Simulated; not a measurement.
# ScGa2: a trial structure relaxed, part 3 of 3

The task: take a trial cell of ScGa2 to zero force and stress.

DFT PBE, scalar-relativistic, plane waves, PAW. The steps go on from the part before.

### Step 5. Final relaxation

The end of the coarse run is made exact in the group found at a tolerance of 0.06 Å and reduced to its primitive cell, now 3 atoms.

Contents of input.yaml:

```yaml
crystal:
  lattice:
    - [-2.4249821163, 2.4249821163, 2.8242820427]
    - [2.4249821163, -2.4249821163, 2.8242820427]
    - [2.4249821163, 2.4249821163, -2.8242820427]
  atoms:
    - { symbol: Sc, position: [0.0, 0.0, 0.0] }
    - { symbol: Ga, position: [0.75, 0.25, 0.5] }
    - { symbol: Ga, position: [0.25, 0.75, 0.5] }
basis:
  ecutwfc: 420
kpoints:
  mp_grid: { grid: [14, 14, 14] }
hamiltonian:
  xc: pbe
scf:
  occupations: { method: gaussian, width: 0.1 }
output:
  forces: true
  stress: true
  eigenvalues: true
  write_density: true
  write_potential: true
  elf: true
  volumetric_format: npy
relax:
  adjacent_minimum: "off"
  f_tol: 0.01
  max_steps: 80
  cell: { stress_tol: 0.05 }
```

The run is started by

```sh
$ dft run input.yaml --threads 1 --pin off --max-ram 2560MiB --backend cpu --events-out ev --progress --plain --runs-dir out
```

What it wrote:

```text
Warning: RAYON_NUM_THREADS=1 ignored (pool sized by the plan → 1); use --threads N
Engine: dft, x86_64-unknown-linux-gnu
Pseudopotentials: kind: paw
Pseudopotential: Sc, paw, valence charge 11, recommended cutoff 420 eV (normal), Sc.paw
Pseudopotential: Ga, paw, valence charge 13, recommended cutoff 420 eV (normal), Ga.paw
Functional definition: PBE
  parameter kappa = 0.804
  parameter beta = 0.06672455060314922
  exchange = pbe_x(kappa = kappa, mu = beta*pi^2/3)
  correlation = pbe_c(beta = beta)
Crystal: 3 atoms, lattice volume = 66.433 Å³
Basis set: ecut = 420 eV, 1301 PW (Γ), exchange–correlation on 60×60×60 points (8 copies of the dense FFT grid, shifted against one another)
Bands: 23, of which v1, the nominal top of the filled ones, is band 19 counted from 1 (18 counted from 0)
Symmetry: 16 space group operations
Space group: I4/mmm (ITA 139), of the structure as read, at distance tolerance 4.1e-5 Å
k-points: 244 of 2744
Non-local potential: Sc, projectors of the file, l = 0: 3, l = 1: 2, l = 2: 3, l = 3: 1
Non-local potential: Ga, projectors of the file, l = 0: 2, l = 1: 2, l = 2: 3, l = 3: 1
PAW form: soft (Blöchl's): semilocal exchange-correlation on the pseudo side does not see the compensation charge
PAW one-centre angular grid: Sc, 590 points (default); XC on 64 Gauss nodes
PAW one-centre angular grid: Ga, 590 points (default); XC on 64 Gauss nodes
Initial density: superposition of atomic densities (neutral atoms: chi_scale 0, normalization atom), corrected by the library's trained network
Initial wavefunctions: pseudopotential atomic-orbital guess
Functional: x = pbe(κ = 0.804, μ = 0.2195149727645171), c = pbe(β = 0.06672455060314922)
SCF iter   1: F=—  HF=-9702.197387 eV  |F-HF|=—  |Δ(HF+E_count)|=         —  Δρ=2.09e-3  dr2=3.60e-3  ethr=1.77e-3  ⟨swp⟩=5.0  Hψ=20814  notcnv=0
preconditioner: auto → LDOS  [metal: Δε(μ)=0.004 eV  Ē_g=12.668 eV  σ=0.100 eV  W_gap=0.02  n_scr=14 (ndim 8)  ℏωp=24.5 eV  f_vac=0.025  D(μ)=1.50/eV (n_scr^D=12)  β→1.0]
SCF iter   2: F=—  HF=-9702.198364 eV  |F-HF|=—  |Δ(HF+E_count)|=   9.77e-4  Δρ=7.17e-4  dr2=2.33e-4  ethr=9.73e-6  ⟨swp⟩=2.6  Hψ=11209  notcnv=0
SCF iter   3: F=—  HF=-9702.198507 eV  |F-HF|=—  |Δ(HF+E_count)|=   1.44e-4  Δρ=6.95e-4  dr2=2.15e-4  ethr=6.30e-7  ⟨swp⟩=2.0  Hψ=9132  notcnv=0
SCF iter   4: F=—  HF=-9702.198319 eV  |F-HF|=—  |Δ(HF+E_count)|=   1.88e-4  Δρ=9.66e-5  dr2=4.17e-6  ethr=5.80e-7  ⟨swp⟩=2.0  Hψ=9114  notcnv=0
SCF iter   5: F=—  HF=-9702.198320 eV  |F-HF|=—  |Δ(HF+E_count)|=   1.05e-6  Δρ=1.35e-5  dr2=1.00e-7  ethr=1.13e-8  ⟨swp⟩=2.0  Hψ=9943  notcnv=0
SCF iter   6: F=-9702.198320 eV  HF=-9702.198320 eV  |F-HF|=2.85e-9  |Δ(HF+E_count)|=   3.80e-8  Δρ=4.10e-6  dr2=9.18e-9  ethr=2.70e-10  ⟨swp⟩=6.5  Hψ=35158  notcnv=0
SCF 1 converged in 6 iterations: F = -9702.198320 eV  dr2 = 9.18e-9
relax step   1: F+E_penalty+E_count = -9702.19832021 eV  Δ(F+E_penalty+E_count) = +0.000e0 eV  max|allowed force component| = 4.048e-18 eV/Å  Δτ_max = 0.0000 Å  P = -0.138 GPa  Ω = 66.433 Å³  (6 SCF iters, dr2 threshold 1.00e-7 eV, accepted)
Crystal: 3 atoms, lattice volume = 66.139 Å³
Initial density: handed on by an earlier stage of this run
Initial wavefunctions: those handed on with the density
iter 1 solved again at ethr=5.34e-7 eV; its pass at ethr=3.10e-3 eV (dr2=1.97e-4 eV) is discarded
SCF iter   1: F=—  HF=-9702.199698 eV  |F-HF|=—  |Δ(HF+E_count)|=         —  Δρ=3.71e-4  dr2=1.69e-4  ethr=5.34e-7  ⟨swp⟩=2.2  Hψ=28317  notcnv=0
preconditioner: auto → LDOS  [metal: Δε(μ)=0.009 eV  Ē_g=12.720 eV  σ=0.100 eV  W_gap=0.05  n_scr=14 (ndim 8)  ℏωp=24.6 eV  f_vac=0.018  D(μ)=1.50/eV (n_scr^D=12)  β→1.0]
SCF iter   2: F=—  HF=-9702.199680 eV  |F-HF|=—  |Δ(HF+E_count)|=   1.86e-5  Δρ=1.83e-4  dr2=1.57e-5  ethr=4.56e-7  ⟨swp⟩=2.0  Hψ=9186  notcnv=0
SCF iter   3: F=—  HF=-9702.199681 eV  |F-HF|=—  |Δ(HF+E_count)|=   1.75e-6  Δρ=1.33e-4  dr2=8.01e-6  ethr=4.24e-8  ⟨swp⟩=2.0  Hψ=9184  notcnv=0
SCF iter   4: F=—  HF=-9702.199675 eV  |F-HF|=—  |Δ(HF+E_count)|=   6.15e-6  Δρ=4.92e-5  dr2=1.52e-6  ethr=2.17e-8  ⟨swp⟩=2.0  Hψ=8334  notcnv=0
SCF iter   5: F=-9702.199674 eV  HF=-9702.199675 eV  |F-HF|=1.40e-7  |Δ(HF+E_count)|=   7.66e-7  Δρ=1.19e-5  dr2=7.18e-8  ethr=7.51e-10  ⟨swp⟩=6.0  Hψ=36929  notcnv=0
SCF 2 converged in 5 iterations: F = -9702.199674 eV  dr2 = 7.18e-8
relax step   2: F+E_penalty+E_count = -9702.19967441 eV  Δ(F+E_penalty+E_count) = -1.354e-3 eV  max|allowed force component| = 9.252e-18 eV/Å  Δτ_max = 0.0000 Å  P = +0.073 GPa  Ω = 66.139 Å³  energy of the carried Pulay correction = +5.956e-5 eV  (5 SCF iters, dr2 threshold 2.78e-7 eV, accepted)
Crystal: 3 atoms, lattice volume = 65.938 Å³
Basis set: ecut = 420 eV, 1321 PW (Γ), exchange–correlation on 60×60×60 points (8 copies of the dense FFT grid, shifted against one another)
iter 1 solved again at ethr=4.64e-6 eV; its pass at ethr=3.10e-3 eV (dr2=1.72e-3 eV) is discarded
SCF iter   1: F=—  HF=-9702.203966 eV  |F-HF|=—  |Δ(HF+E_count)|=         —  Δρ=1.33e-3  dr2=1.67e-3  ethr=4.64e-6  ⟨swp⟩=2.0  Hψ=34506  notcnv=0
preconditioner: auto → LDOS  [metal: Δε(μ)=0.004 eV  Ē_g=12.734 eV  σ=0.100 eV  W_gap=0.02  n_scr=14 (ndim 8)  ℏωp=24.6 eV  f_vac=0.020  D(μ)=1.59/eV (n_scr^D=12)  β→1.0]
SCF iter   2: F=—  HF=-9702.203939 eV  |F-HF|=—  |Δ(HF+E_count)|=   2.73e-5  Δρ=3.87e-4  dr2=5.84e-5  ethr=4.51e-6  ⟨swp⟩=2.0  Hψ=6722  notcnv=0
SCF iter   3: F=—  HF=-9702.204028 eV  |F-HF|=—  |Δ(HF+E_count)|=   8.89e-5  Δρ=2.27e-4  dr2=2.46e-5  ethr=1.58e-7  ⟨swp⟩=2.0  Hψ=9903  notcnv=0
SCF iter   4: F=—  HF=-9702.204009 eV  |F-HF|=—  |Δ(HF+E_count)|=   1.95e-5  Δρ=8.89e-5  dr2=2.90e-6  ethr=6.66e-8  ⟨swp⟩=2.0  Hψ=9169  notcnv=0
SCF iter   5: F=-9702.204008 eV  HF=-9702.204008 eV  |F-HF|=3.23e-9  |Δ(HF+E_count)|=   9.45e-7  Δρ=1.59e-5  dr2=9.68e-8  ethr=8.11e-10  ⟨swp⟩=6.6  Hψ=39217  notcnv=0
SCF 3 converged in 5 iterations: F = -9702.204008 eV  dr2 = 9.68e-8
relax step   3: F+E_penalty+E_count = -9702.20400767 eV  Δ(F+E_penalty+E_count) = -4.333e-3 eV  max|allowed force component| = 6.939e-18 eV/Å  Δτ_max = 0.0000 Å  P = +0.108 GPa  Ω = 65.938 Å³  energy of the carried Pulay correction = +8.493e-5 eV  (5 SCF iters, dr2 threshold 3.00e-7 eV, accepted)
Crystal: 3 atoms, lattice volume = 65.819 Å³
Basis set: ecut = 420 eV, 1291 PW (Γ), exchange–correlation on 60×60×60 points (8 copies of the dense FFT grid, shifted against one another)
iter 1 solved again at ethr=3.13e-6 eV; its pass at ethr=3.10e-3 eV (dr2=1.16e-3 eV) is discarded
SCF iter   1: F=—  HF=-9702.205694 eV  |F-HF|=—  |Δ(HF+E_count)|=         —  Δρ=1.17e-3  dr2=1.04e-3  ethr=3.13e-6  ⟨swp⟩=2.0  Hψ=35821  notcnv=0
preconditioner: auto → LDOS  [metal: Δε(μ)=0.001 eV  Ē_g=12.744 eV  σ=0.100 eV  W_gap=0.00  n_scr=14 (ndim 8)  ℏωp=24.6 eV  f_vac=0.020  D(μ)=1.59/eV (n_scr^D=12)  β→1.0]
SCF iter   2: F=—  HF=-9702.205817 eV  |F-HF|=—  |Δ(HF+E_count)|=   1.23e-4  Δρ=2.93e-4  dr2=3.89e-5  ethr=2.80e-6  ⟨swp⟩=2.0  Hψ=6738  notcnv=0
SCF iter   3: F=—  HF=-9702.205867 eV  |F-HF|=—  |Δ(HF+E_count)|=   5.00e-5  Δρ=1.18e-4  dr2=7.21e-6  ethr=1.05e-7  ⟨swp⟩=2.0  Hψ=9924  notcnv=0
SCF iter   4: F=—  HF=-9702.205864 eV  |F-HF|=—  |Δ(HF+E_count)|=   3.03e-6  Δρ=7.52e-5  dr2=2.09e-6  ethr=1.95e-8  ⟨swp⟩=3.0  Hψ=12402  notcnv=0
SCF iter   5: F=-9702.205862 eV  HF=-9702.205863 eV  |F-HF|=2.03e-7  |Δ(HF+E_count)|=   1.56e-6  Δρ=1.74e-5  dr2=1.23e-7  ethr=5.71e-10  ⟨swp⟩=7.4  Hψ=42429  notcnv=0
SCF 4 converged in 5 iterations: F = -9702.205862 eV  dr2 = 1.23e-7
relax step   4: F+E_penalty+E_count = -9702.20586241 eV  Δ(F+E_penalty+E_count) = -1.855e-3 eV  max|allowed force component| = 8.095e-18 eV/Å  Δτ_max = 0.0000 Å  P = +0.103 GPa  Ω = 65.819 Å³  energy of the carried Pulay correction = +9.230e-5 eV  (5 SCF iters, dr2 threshold 2.11e-7 eV, accepted)
Crystal: 3 atoms, lattice volume = 65.928 Å³
iter 1 solved again at ethr=1.15e-7 eV; its pass at ethr=3.10e-3 eV (dr2=4.24e-5 eV) is discarded
SCF iter   1: F=—  HF=-9702.205930 eV  |F-HF|=—  |Δ(HF+E_count)|=         —  Δρ=1.62e-4  dr2=2.12e-5  ethr=1.15e-7  ⟨swp⟩=3.0  Hψ=34470  notcnv=0
preconditioner: auto → LDOS  [metal: Δε(μ)=0.007 eV  Ē_g=12.752 eV  σ=0.100 eV  W_gap=0.04  n_scr=14 (ndim 8)  ℏωp=24.6 eV  f_vac=0.020  D(μ)=1.59/eV (n_scr^D=14)  β→1.0]
SCF iter   2: F=—  HF=-9702.205935 eV  |F-HF|=—  |Δ(HF+E_count)|=   5.23e-6  Δρ=8.15e-5  dr2=2.89e-6  ethr=5.72e-8  ⟨swp⟩=2.0  Hψ=9183  notcnv=0
SCF iter   3: F=—  HF=-9702.205935 eV  |F-HF|=—  |Δ(HF+E_count)|=   6.24e-8  Δρ=6.20e-5  dr2=1.59e-6  ethr=7.80e-9  ⟨swp⟩=3.4  Hψ=11039  notcnv=0
SCF iter   4: F=—  HF=-9702.205934 eV  |F-HF|=—  |Δ(HF+E_count)|=   1.36e-6  Δρ=1.95e-5  dr2=1.96e-7  ethr=4.31e-9  ⟨swp⟩=2.0  Hψ=8424  notcnv=0
SCF iter   5: F=-9702.205933 eV  HF=-9702.205933 eV  |F-HF|=9.30e-9  |Δ(HF+E_count)|=   9.58e-8  Δρ=3.59e-6  dr2=4.60e-9  ethr=1.34e-10  ⟨swp⟩=9.1  Hψ=40277  notcnv=0
SCF 5 converged in 5 iterations: F = -9702.205933 eV  dr2 = 4.60e-9
relax step   5: F+E_penalty+E_count = -9702.20593343 eV  Δ(F+E_penalty+E_count) = -7.102e-5 eV  max|allowed force component| = 1.156e-18 eV/Å  Δτ_max = 0.0000 Å  P = +0.005 GPa  Ω = 65.928 Å³  energy of the carried Pulay correction = +6.647e-5 eV  (5 SCF iters, dr2 threshold 4.96e-8 eV, accepted)
Crystal: 3 atoms, lattice volume = 65.919 Å³
iter 1 solved again at ethr=6.67e-8 eV; its pass at ethr=3.10e-3 eV (dr2=2.47e-5 eV) is discarded
SCF iter   1: F=—  HF=-9702.205951 eV  |F-HF|=—  |Δ(HF+E_count)|=         —  Δρ=1.55e-4  dr2=1.54e-5  ethr=6.67e-8  ⟨swp⟩=3.0  Hψ=34716  notcnv=0
preconditioner: auto → LDOS  [metal: Δε(μ)=0.014 eV  Ē_g=12.748 eV  σ=0.100 eV  W_gap=0.08  n_scr=14 (ndim 8)  ℏωp=24.6 eV  f_vac=0.020  D(μ)=1.60/eV (n_scr^D=14)  β→1.0]
SCF iter   2: F=—  HF=-9702.205959 eV  |F-HF|=—  |Δ(HF+E_count)|=   7.29e-6  Δρ=3.54e-5  dr2=5.74e-7  ethr=4.16e-8  ⟨swp⟩=2.2  Hψ=7393  notcnv=0
SCF iter   3: F=—  HF=-9702.205957 eV  |F-HF|=—  |Δ(HF+E_count)|=   1.69e-6  Δρ=1.35e-5  dr2=9.63e-8  ethr=1.55e-9  ⟨swp⟩=2.0  Hψ=10135  notcnv=0
SCF iter   4: F=—  HF=-9702.205957 eV  |F-HF|=—  |Δ(HF+E_count)|=   1.22e-8  Δρ=8.59e-6  dr2=2.89e-8  ethr=2.60e-10  ⟨swp⟩=2.2  Hψ=10661  notcnv=0
SCF iter   5: F=—  HF=-9702.205957 eV  |F-HF|=—  |Δ(HF+E_count)|=   2.54e-8  Δρ=1.74e-6  dr2=1.41e-9  ethr=7.81e-11  ⟨swp⟩=2.0  Hψ=8938  notcnv=0
SCF iter   6: F=—  HF=-9702.205957 eV  |F-HF|=—  |Δ(HF+E_count)|=  1.56e-10  Δρ=3.27e-7  dr2=3.79e-11  ethr=3.82e-12  ⟨swp⟩=2.0  Hψ=9908  notcnv=0
SCF iter   7: F=-9702.205957 eV  HF=-9702.205957 eV  |F-HF|=1.82e-12  |Δ(HF+E_count)|=  1.82e-12  Δρ=4.93e-8  dr2=8.56e-13  ethr=1.00e-12  ⟨swp⟩=6.0  Hψ=28412  notcnv=0
SCF 6 converged in 7 iterations: F = -9702.205957 eV  dr2 = 8.56e-13
relax step   6: F+E_penalty+E_count = -9702.20595689 eV  Δ(F+E_penalty+E_count) = -2.346e-5 eV  max|allowed force component| = 2.776e-17 eV/Å  Δτ_max = 0.0000 Å  P = +0.003 GPa  Ω = 65.919 Å³  energy of the carried Pulay correction = +6.586e-5 eV  (7 SCF iters, accepted)
Initial wavefunctions: pseudopotential atomic-orbital guess (no wavefunctions were taken with the density)
iter 1 solved again at ethr=4.22e-8 eV; its pass at ethr=3.10e-3 eV (dr2=1.56e-5 eV) is discarded
SCF iter   1: F=—  HF=-9702.203822 eV  |F-HF|=—  |Δ(HF+E_count)|=         —  Δρ=6.87e-4  dr2=7.48e-6  ethr=4.22e-8  ⟨swp⟩=3.3  Hψ=36939  notcnv=0
preconditioner: auto → LDOS  [metal: Δε(μ)=0.015 eV  Ē_g=12.749 eV  σ=0.100 eV  W_gap=0.08  n_scr=14 (ndim 8)  ℏωp=24.6 eV  f_vac=0.020  D(μ)=1.60/eV (n_scr^D=14)  β→1.0]
SCF iter   2: F=—  HF=-9702.206025 eV  |F-HF|=—  |Δ(HF+E_count)|=   2.20e-3  Δρ=3.93e-5  dr2=7.93e-7  ethr=2.02e-8  ⟨swp⟩=2.0  Hψ=9144  notcnv=0
SCF iter   3: F=—  HF=-9702.206022 eV  |F-HF|=—  |Δ(HF+E_count)|=   3.25e-6  Δρ=4.26e-5  dr2=6.73e-7  ethr=2.14e-9  ⟨swp⟩=2.0  Hψ=9166  notcnv=0
SCF iter   4: F=—  HF=-9702.206022 eV  |F-HF|=—  |Δ(HF+E_count)|=   2.18e-7  Δρ=1.63e-5  dr2=9.87e-8  ethr=1.82e-9  ⟨swp⟩=2.0  Hψ=8253  notcnv=0
SCF iter   5: F=—  HF=-9702.206022 eV  |F-HF|=—  |Δ(HF+E_count)|=   8.02e-8  Δρ=3.73e-6  dr2=5.42e-9  ethr=2.67e-10  ⟨swp⟩=2.0  Hψ=8855  notcnv=0
SCF iter   6: F=—  HF=-9702.206022 eV  |F-HF|=—  |Δ(HF+E_count)|=   3.69e-9  Δρ=4.77e-7  dr2=7.36e-11  ethr=1.46e-11  ⟨swp⟩=2.0  Hψ=9159  notcnv=0
SCF iter   7: F=-9702.206022 eV  HF=-9702.206022 eV  |F-HF|=1.82e-12  |Δ(HF+E_count)|=  4.55e-11  Δρ=3.95e-8  dr2=7.76e-13  ethr=1.00e-12  ⟨swp⟩=5.9  Hψ=25044  notcnv=0
SCF 7 converged in 7 iterations: F = -9702.206022 eV  dr2 = 7.76e-13
relax step   7: F+E_penalty+E_count = -9702.20602186 eV  Δ(F+E_penalty+E_count) = -6.498e-5 eV  max|allowed force component| = 2.776e-17 eV/Å  Δτ_max = 0.0000 Å  P = +0.008 GPa  Ω = 65.919 Å³  stress off target by 2.56e-2 GPa  SCF on the basis re-selected at this cell (its energy is not comparable with the rows above)  (7 SCF iters)
basis re-selected at this cell: Δ(F+E_penalty+E_count) = -6.498e-5 eV, ΔP = +0.005 GPa vs the last step (what re-selecting the basis moved, of the pressure what is left beyond the Pulay correction that the steps carried, after the strain that the cell walked since its last selection, with what the two solves' SCF thresholds leave and, on support functions, any second-order correction that the steps lacked; it is no measure of the basis error at this ecutwfc). This SCF's stress stands 2.56e-2 GPa from its target on what of the cell is left free (relax.cell.stress_tol is 5.00e-2 GPa) and its largest allowed force component is 2.78e-17 eV/Å (relax.f_tol is 1.00e-2 eV/Å): within both
SCF converged after 7 iterations
Free energy (F): -9702.206022 eV
Harris-Foulkes:  -9702.206022 eV  (|F-HF|=1.82e-12)
Internal energy: -9702.198005 eV  (E = F + TS)
E sigma→0 (E₀):  -9702.202013 eV
Entropy (-TS):   -0.008017 eV (-2.672 meV/atom)
Fermi energy:    8.337211 eV
--- Per-component energies (eV) ---
  E_band       = -275.533590
  E_kinetic    = 491.932876
  E_local      = -4800.648207  (includes V_loc(G=0)·N_el)
  E_nonlocal   = 926.429954
  E_hartree    = 2139.398051
  E_xc         = -243.442607
  E_vxc        = -245.982323  (∫ρ·V_xc dr)
  E_paw        = -4925.838414  (= ΣΔE_a)
  E_vpaw       = -926.061744  (= ΣTr[D̂ρ^β])
  E_aug_tail   = -0.000238  (compensation charges beyond the density's cutoff)
  E_ewald      = -3290.029420
  E_smearing   = -0.008017  (= −TS)
  E_closure    = -0.000000  (closes the sum)
  Σ components = -9702.206022   (vs F -9702.206022, Δ=0.00e0)
--- Forces (eV/Å), atoms counted from 1 ---
  atom   1  Sc     0.00000000     0.00000000    -0.00000000
  atom   2  Ga     0.00000000     0.00000000    -0.00000000
  atom   3  Ga     0.00000000     0.00000000     0.00000000
  max |Σ_I F_I| component: 1.39e-17 eV/Å
--- Stress (GPa, compression-positive) ---
       -0.000585      -0.000000       0.000000
       -0.000000      -0.000585      -0.000000
        0.000000      -0.000000       0.025582
  P = ⅓ Tr σ = 0.0081 GPa (0.081 kbar)
--- Band table (eV; the first three rows and the last of 244) ---
  k-point 0: bands = ["-41.0617", "-19.7362", "-19.7285", "-19.7285", "-6.1790", "-6.1330", "-6.1072", "-6.1072", "-6.0848", "-6.0316", "-6.0013", "-6.0013", "-5.9525", "-5.9092", "-0.3360", "6.9602", "7.2405", "7.2405", "7.3257", "9.8074", "10.1400", "12.8794", "12.8794"]
  k-point 1: bands = ["-41.0617", "-19.7365", "-19.7293", "-19.7287", "-6.1775", "-6.1289", "-6.1084", "-6.1059", "-6.0836", "-6.0325", "-6.0024", "-6.0011", "-5.9570", "-5.9108", "-0.2658", "6.4500", "6.9645", "7.2596", "8.2250", "9.6477", "10.1122", "12.5276", "12.5983"]
  k-point 2: bands = ["-41.0615", "-19.7373", "-19.7316", "-19.7291", "-6.1741", "-6.1174", "-6.1109", "-6.1023", "-6.0805", "-6.0353", "-6.0055", "-6.0006", "-5.9706", "-5.9140", "-0.0571", "5.7408", "6.9813", "7.3180", "9.0753", "9.2475", "10.1306", "11.8193", "11.8932"]
  k-point 243: bands = ["-41.0605", "-19.7524", "-19.7355", "-19.7355", "-6.1301", "-6.1157", "-6.1114", "-6.0677", "-6.0677", "-6.0316", "-6.0316", "-6.0195", "-5.9835", "-5.9584", "2.9572", "3.2921", "4.9580", "7.2425", "7.2425", "9.7780", "9.7780", "10.0383", "10.4383"]
--- Relaxed structure (6 steps of the walk, 6 accepted, 1 SCFs on fresh bases) ---
  F+E_penalty+E_count = -9702.20602186 eV   max|allowed force component| = 2.776e-17 eV/Å   (the final SCF, on the basis selected at the relaxed cell)
  cell:  # Å, volume = 65.9190 Å³
    - [-2.334897727657347, 2.3348977276573466, 3.022836746574882]
    - [2.334897727657347, -2.3348977276573466, 3.022836746574882]
    - [2.334897727657347, 2.3348977276573466, -3.022836746574882]
  atoms:
    - { symbol: Sc, position: [-2.15096854982475e-35, -2.275062889237717e-36, -2.3784748387485218e-35] }
    - { symbol: Ga, position: [0.75, 0.25, 0.5] }
    - { symbol: Ga, position: [0.25, 0.7500000000000001, 0.5000000000000001] }
```

It took 2.3 min on 1 thread of Intel Xeon at 2.70GHz, shared host; peak memory 0.63 GiB.

The steps of the relaxation:

```
step  E - E(step 1) (eV/cell)  largest force component (eV/Å)  pressure (GPa)  volume (Å³)
   1                   0.0000                          0.0000           -0.14        66.43
   2                  -0.0014                          0.0000            0.07        66.14
   3                  -0.0057                          0.0000            0.11        65.94
   4                  -0.0075                          0.0000            0.10        65.82
   5                  -0.0076                          0.0000            0.01        65.93
   6                  -0.0076                          0.0000            0.00        65.92
   7                  -0.0077                          0.0000            0.01        65.92
```

Step 1 is the start. Step 7 repeats the geometry before it on a plane-wave basis chosen anew for that cell, so its energy need not be comparable with the rows above.

Lengths and angles in the start's conventional setting:

|  | before | after | change |
| --- | --- | --- | --- |
| a (Å) | 4.850 | 4.670 | -3.7 % |
| b (Å) | 4.850 | 4.670 | -3.7 % |
| c (Å) | 5.649 | 6.046 | +7.0 % |
| volume (Å³/atom) | 22.14 | 21.97 | -0.8 % |
| shortest distance (Å) | 2.806 | 2.781 | -0.9 % |
| space group (0.01 Å) | I4/mmm | I4/mmm | same |

Forces and stress were held to the start's 16 operations: a distortion of lower symmetry was not tested.

Axes a, b and c in the maps are those of this run's conventional cell (a, b, c = 4.670, 4.670, 6.046 Å).

Density in a lattice plane of the grid's cell (edges 4.67 and 6.05 Å, at 0.000 of the third edge), which holds Sc and Ga.

Values in e/Å³, 12 rows by 10 columns:
```
 4.40  2.21  0.33  0.20  0.29  0.37  0.29  0.20  0.33  2.21
 0.32  0.22  0.18  0.33  1.38  5.65  1.39  0.33  0.18  0.22
 0.06  0.08  0.15  0.45  7.36 44.25  7.28  0.45  0.15  0.08
 0.04  0.05  0.10  0.27  1.37  5.65  1.35  0.27  0.10  0.05
 0.02  0.03  0.06  0.13  0.26  0.37  0.26  0.13  0.06  0.03
 0.02  0.02  0.04  0.09  0.15  0.19  0.15  0.09  0.04  0.02
 0.02  0.03  0.06  0.13  0.26  0.37  0.26  0.13  0.06  0.03
 0.04  0.05  0.10  0.27  1.35  5.65  1.37  0.27  0.10  0.05
 0.06  0.08  0.15  0.45  7.28 44.25  7.36  0.45  0.15  0.08
 0.32  0.22  0.18  0.33  1.39  5.65  1.38  0.33  0.18  0.22
 4.40  2.21  0.33  0.20  0.29  0.37  0.29  0.20  0.33  2.21
 7.43  4.98  0.59  0.16  0.18  0.19  0.18  0.16  0.59  4.98
```
Columns run along the first of these edges and rows up along the second, over one cell in 10 and 12 even steps from the bottom left corner. Atoms in the plane (fractional): Sc at (0.00, 0.00), Ga at (0.50, 0.75), Ga at (0.50, 0.25).

ELF in the same plane.

Ten even steps from '0' (0.00) to '9' (0.73):
```
579622566566522797
997324544444542379
432135432223453123
001355420102455310
012564311411346521
112454320102345421
012354432223445321
001234444444443210
000124555555542100
000023566766532000
000124555555542100
001234444444443210
012354432223445321
112454320102345421
012564311411346521
001355420102455310
432135432223453123
997324544444542379
579722566566522697
049822467776422894
```
Columns run along the first of these edges and rows up along the second, over one cell in 18 and 20 even steps from the bottom left corner. Atoms in the plane (fractional): Sc at (0.00, 0.00), Ga at (0.50, 0.75), Ga at (0.50, 0.25).

Both are smooth fields of the valence electrons: close to the nuclei they are not physical.

Maxima of ELF outside the ion cores: 0.55 between the atoms, 1.7 Å from Ga; 0.53 on the Ga–Ga line, 1.5 Å from Ga.

### Step 6. What came out

This closing draws on all 3 parts. Changes of volume or cell count from the first structure of part 1.

| quantity | value |
| --- | --- |
| symmetry at the end (tolerance 0.05 Å) | space group I4/mmm (No. 139) |
| conventional cell | a = 4.670 Å, b = 4.670 Å, c = 6.046 Å, α = 90.00°, β = 90.00°, γ = 90.00° |
| volume | 21.97 Å³/atom |
| energy over the elements | -0.12 eV/atom |
| gap on the mesh | none (metal) |

In words: The symmetry goes from space group P4_2/nmc (No. 137) to space group I4/mmm (No. 139), and the volume per atom grows by 15.1 % from the first guess. It lies below the elements, which doesn't yet make it stable: competing phases were not computed in this session. No finished test with a distortion of lower symmetry is shown, so the end may be a saddle point. Other magnetic orders were not searched.
